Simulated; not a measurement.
# IrS: a trial structure relaxed, part 3 of 3

Aim: relax IrS from this start, CuAu (L1_0) type (P4/mmm, No. 123), and see where it ends.

DFT PBE, scalar-relativistic, plane waves, PAW. The steps go on from the part before.

### 5 Full relaxation (candidate A)

input.yaml reads:

```yaml
crystal:
  lattice:
    - [2.918006066, 0.0, 0.0]
    - [0.0, 2.918006066, 0.0]
    - [0.0, 0.0, 3.3295437683]
  atoms:
    - { symbol: Ir, position: [0.5, 0.5, 0.5] }
    - { symbol: S, position: [0.0, 0.0, 0.0] }
basis:
  ecutwfc: 420
kpoints:
  mp_grid: { grid: [18, 18, 16] }
hamiltonian:
  xc: pbe
scf:
  occupations: { method: gaussian, width: 0.1 }
output:
  forces: true
  stress: true
  eigenvalues: true
  write_density: true
  write_potential: true
  elf: true
  volumetric_format: npy
relax:
  adjacent_minimum: "off"
  f_tol: 0.01
  max_steps: 80
  cell: { stress_tol: 0.05 }
```

On the command line:

```sh
$ dft run input.yaml --threads 1 --pin off --max-ram 2560MiB --backend cpu --events-out ev --progress --plain --runs-dir out
```

What it wrote (excerpt; [...] marks lines left out):

```text
Warning: RAYON_NUM_THREADS=1 ignored (pool sized by the plan → 1); use --threads N
[...]
Pseudopotentials: kind: paw
Pseudopotential: Ir, paw, valence charge 17, recommended cutoff 420 eV (normal), Ir.paw
Pseudopotential: S, paw, valence charge 6, recommended cutoff 420 eV (normal), S.paw
Functional definition: PBE
[...]
Crystal: 2 atoms, lattice volume = 28.350 Å³
[...]
--- Relaxed structure (4 steps of the walk, 4 accepted, 1 SCFs on fresh bases) ---
  F+E_penalty+E_count = -12836.11235369 eV   max|allowed force component| = 3.451e-30 eV/Å   (the final SCF, on the basis selected at the relaxed cell)
  cell:  # Å, volume = 28.2953 Å³
    - [2.945807246382273, -1.1519164767006976e-35, 0.0]
    - [-1.1519164767006976e-35, 2.945807246382273, 0.0]
    - [0.0, 0.0, 3.26066605779487]
  atoms:
    - { symbol: Ir, position: [0.5, 0.5, 0.5] }
    - { symbol: S, position: [9.02365274878056e-37, 1.1601839248432147e-36, 0.0] }
```

It took 62 s on 1 thread of Arm Neoverse V2, shared host; peak memory 0.48 GiB.

The steps of the relaxation:

| step | energy from step 1 (eV/cell) | largest force component (eV/Å) | pressure (GPa) | volume (Å³) |
| --- | --- | --- | --- | --- |
| 1 | 0.0000 | 0.0000 | -0.31 | 28.35 |
| 2 | -0.0051 | 0.0000 | -0.10 | 28.31 |
| 3 | -0.0052 | 0.0000 | 0.08 | 28.28 |
| 4 | -0.0052 | 0.0000 | -0.02 | 28.30 |
| 5 | -0.0052 | 0.0000 | -0.02 | 28.30 |

Step 1 is the start. Step 5 repeats the geometry before it on a plane-wave basis chosen anew for that cell, so its energy need not be comparable with the rows above.

|  | before | after | change |
| --- | --- | --- | --- |
| a (Å) | 2.918 | 2.946 | +1.0 % |
| b (Å) | 2.918 | 2.946 | +1.0 % |
| c (Å) | 3.330 | 3.261 | -2.1 % |
| volume (Å³/atom) | 14.18 | 14.15 | -0.2 % |
| shortest distance (Å) | 2.651 | 2.645 | -0.2 % |
| space group (0.01 Å) | P4/mmm | P4/mmm | same |

The run keeps the 16 symmetry operations of the start, so it could not have lowered the symmetry.

Density in a lattice plane of the grid's cell (edges 2.95 and 3.26 Å, at 0.000 of the third edge), which holds S.

Values in e/Å³, 12 rows by 10 columns:
```
0.56 0.90 1.05 0.61 0.27 0.20 0.27 0.61 1.05 0.90
1.04 1.04 0.85 0.49 0.26 0.20 0.26 0.49 0.85 1.04
0.77 0.70 0.53 0.35 0.24 0.22 0.24 0.35 0.53 0.70
0.38 0.36 0.31 0.27 0.25 0.25 0.25 0.27 0.31 0.36
0.19 0.19 0.21 0.24 0.27 0.29 0.27 0.24 0.21 0.19
0.14 0.15 0.18 0.23 0.28 0.30 0.28 0.23 0.18 0.15
0.19 0.19 0.21 0.24 0.27 0.29 0.27 0.24 0.21 0.19
0.38 0.36 0.31 0.27 0.25 0.25 0.25 0.27 0.31 0.36
0.77 0.70 0.53 0.35 0.24 0.22 0.24 0.35 0.53 0.70
1.04 1.04 0.85 0.49 0.26 0.20 0.26 0.49 0.85 1.04
0.56 0.90 1.05 0.61 0.27 0.20 0.27 0.61 1.05 0.90
0.04 0.63 1.08 0.66 0.28 0.19 0.28 0.66 1.08 0.63
```
Columns run along the first of these edges and rows up along the second, over one cell in 10 and 12 even steps from the bottom left corner. Atoms in the plane (fractional): S at (0.00, 0.00).

ELF in the same plane.

Ten even steps from '0' (0.02) to '9' (0.80):
```
0036899853111358998630
3468999753111357999864
6789998753111357899987
9999997642212246799999
9999876432222234678999
7777654332222233456777
4444333322222223333444
2222222223333322222222
1111122233333332221111
0011112233333332211110
1111122233333332221111
2222222223333322222222
4444333322222223333444
7777654332222233456777
9999876432222234678999
9999997642212246799999
6789998753111357899987
3468999753111357999864
0036899853111358998630
0015899853111358998510
```
Columns run along the first of these edges and rows up along the second, over one cell in 22 and 20 even steps from the bottom left corner. Atoms in the plane (fractional): S at (0.00, 0.00).

Both are smooth fields of the valence electrons: close to the nuclei they are not physical.

Outside the cores ELF peaks at 0.83 in the shell around S, 0.8 Å from S.

### 6 Variant: dispersion d3bjatm

input.yaml reads:

```yaml
crystal:
  lattice:
    - [2.9458072464, 0.0, 0.0]
    - [0.0, 2.9458072464, 0.0]
    - [0.0, 0.0, 3.2606660578]
  atoms:
    - { symbol: Ir, position: [0.5, 0.5, 0.5] }
    - { symbol: S, position: [0.0, 0.0, 0.0] }
basis:
  ecutwfc: 420
kpoints:
  mp_grid: { grid: [18, 18, 16] }
hamiltonian:
  xc: pbe
  dispersion: d3bjatm
scf:
  occupations: { method: gaussian, width: 0.1 }
output:
  forces: true
  eigenvalues: true
  stress: true
```

On the command line:

```sh
$ dft run input.yaml --threads 1 --pin off --max-ram 2560MiB --backend cpu --events-out ev --progress --plain --runs-dir out
```

What it wrote (excerpt; [...] marks lines left out):

```text
Warning: RAYON_NUM_THREADS=1 ignored (pool sized by the plan → 1); use --threads N
[...]
[... 4 set-up lines as earlier in the session ...]
[...]
Crystal: 2 atoms, lattice volume = 28.295 Å³
[...]
  atom   2  S     -0.00000000    -0.00000000     0.00000000
[...]
--- Stress (GPa, compression-positive) ---
       -5.381476       0.000000       0.000000
        0.000000      -5.381476       0.000000
        0.000000       0.000000      -5.256170
  P = ⅓ Tr σ = -5.3397 GPa (-53.397 kbar)
--- Band table (eV; the first three rows and the last of 495) ---
  k-point 0: bands = ["-73.4801", "-30.3647", "-30.3647", "-30.2979", "1.8548", "13.5912", "13.6496", "15.1366", "16.9104", "16.9104", "17.2386", "17.2386", "17.7755", "19.8595", "26.9794", "27.8043"]
[...]
```

Wall time 10 s (1 thread of Arm Neoverse V2, shared host); peak memory 0.45 GiB.

```
    run     ending                                     energy change  pressure (GPa)  gap (eV)  force (eV/Å)  cycles  time
 step 5  converged                                                 0             0.0      0.00          0.00       -  62 s
variant  converged  -513.3 meV/atom (offset of the dispersion model)            -5.3      0.00          0.00       6  10 s
```

Changing the dispersion term moves the energy by -513.3 meV/atom, and the pressure goes from 0.0 to -5.3 GPa. The dispersion term adds attraction between atoms and pulls the pressure down.

### 7 Ranking

The summary covers parts 1 to 3.

Formation energies count from the elements, computed with the same settings in runs not shown here.

Rows marked E are candidates relaxed earlier by the same steps.

```
candidate                               start  space group at the end  atoms  volume (Å³/atom)  energy above the lowest (meV/atom)  gap on the mesh (eV)  formation energy (eV/atom)
       E1   zinc blende type (F-43m, No. 216)                   F-43m      2             18.31                                 0.0                  0.00                      +0.104
        A  CuAu (L1_0) type (P4/mmm, No. 123)                  P4/mmm      2             14.15                               528.6                  0.00                      +0.632
```

**Reading.** E1 (F-43m) is lowest, 529 meV/atom under A. Other structures, not tried here, may lie lower. The lowest formation energy here, +0.10 eV/atom, is positive, so the elements lie lower than the structures tried; another structure of the compound can lie lower. Spin-orbit coupling is left out for Ir. A spin-polarised run here lost its starting moments, which speaks against magnetism, though one start doesn't rule it out.
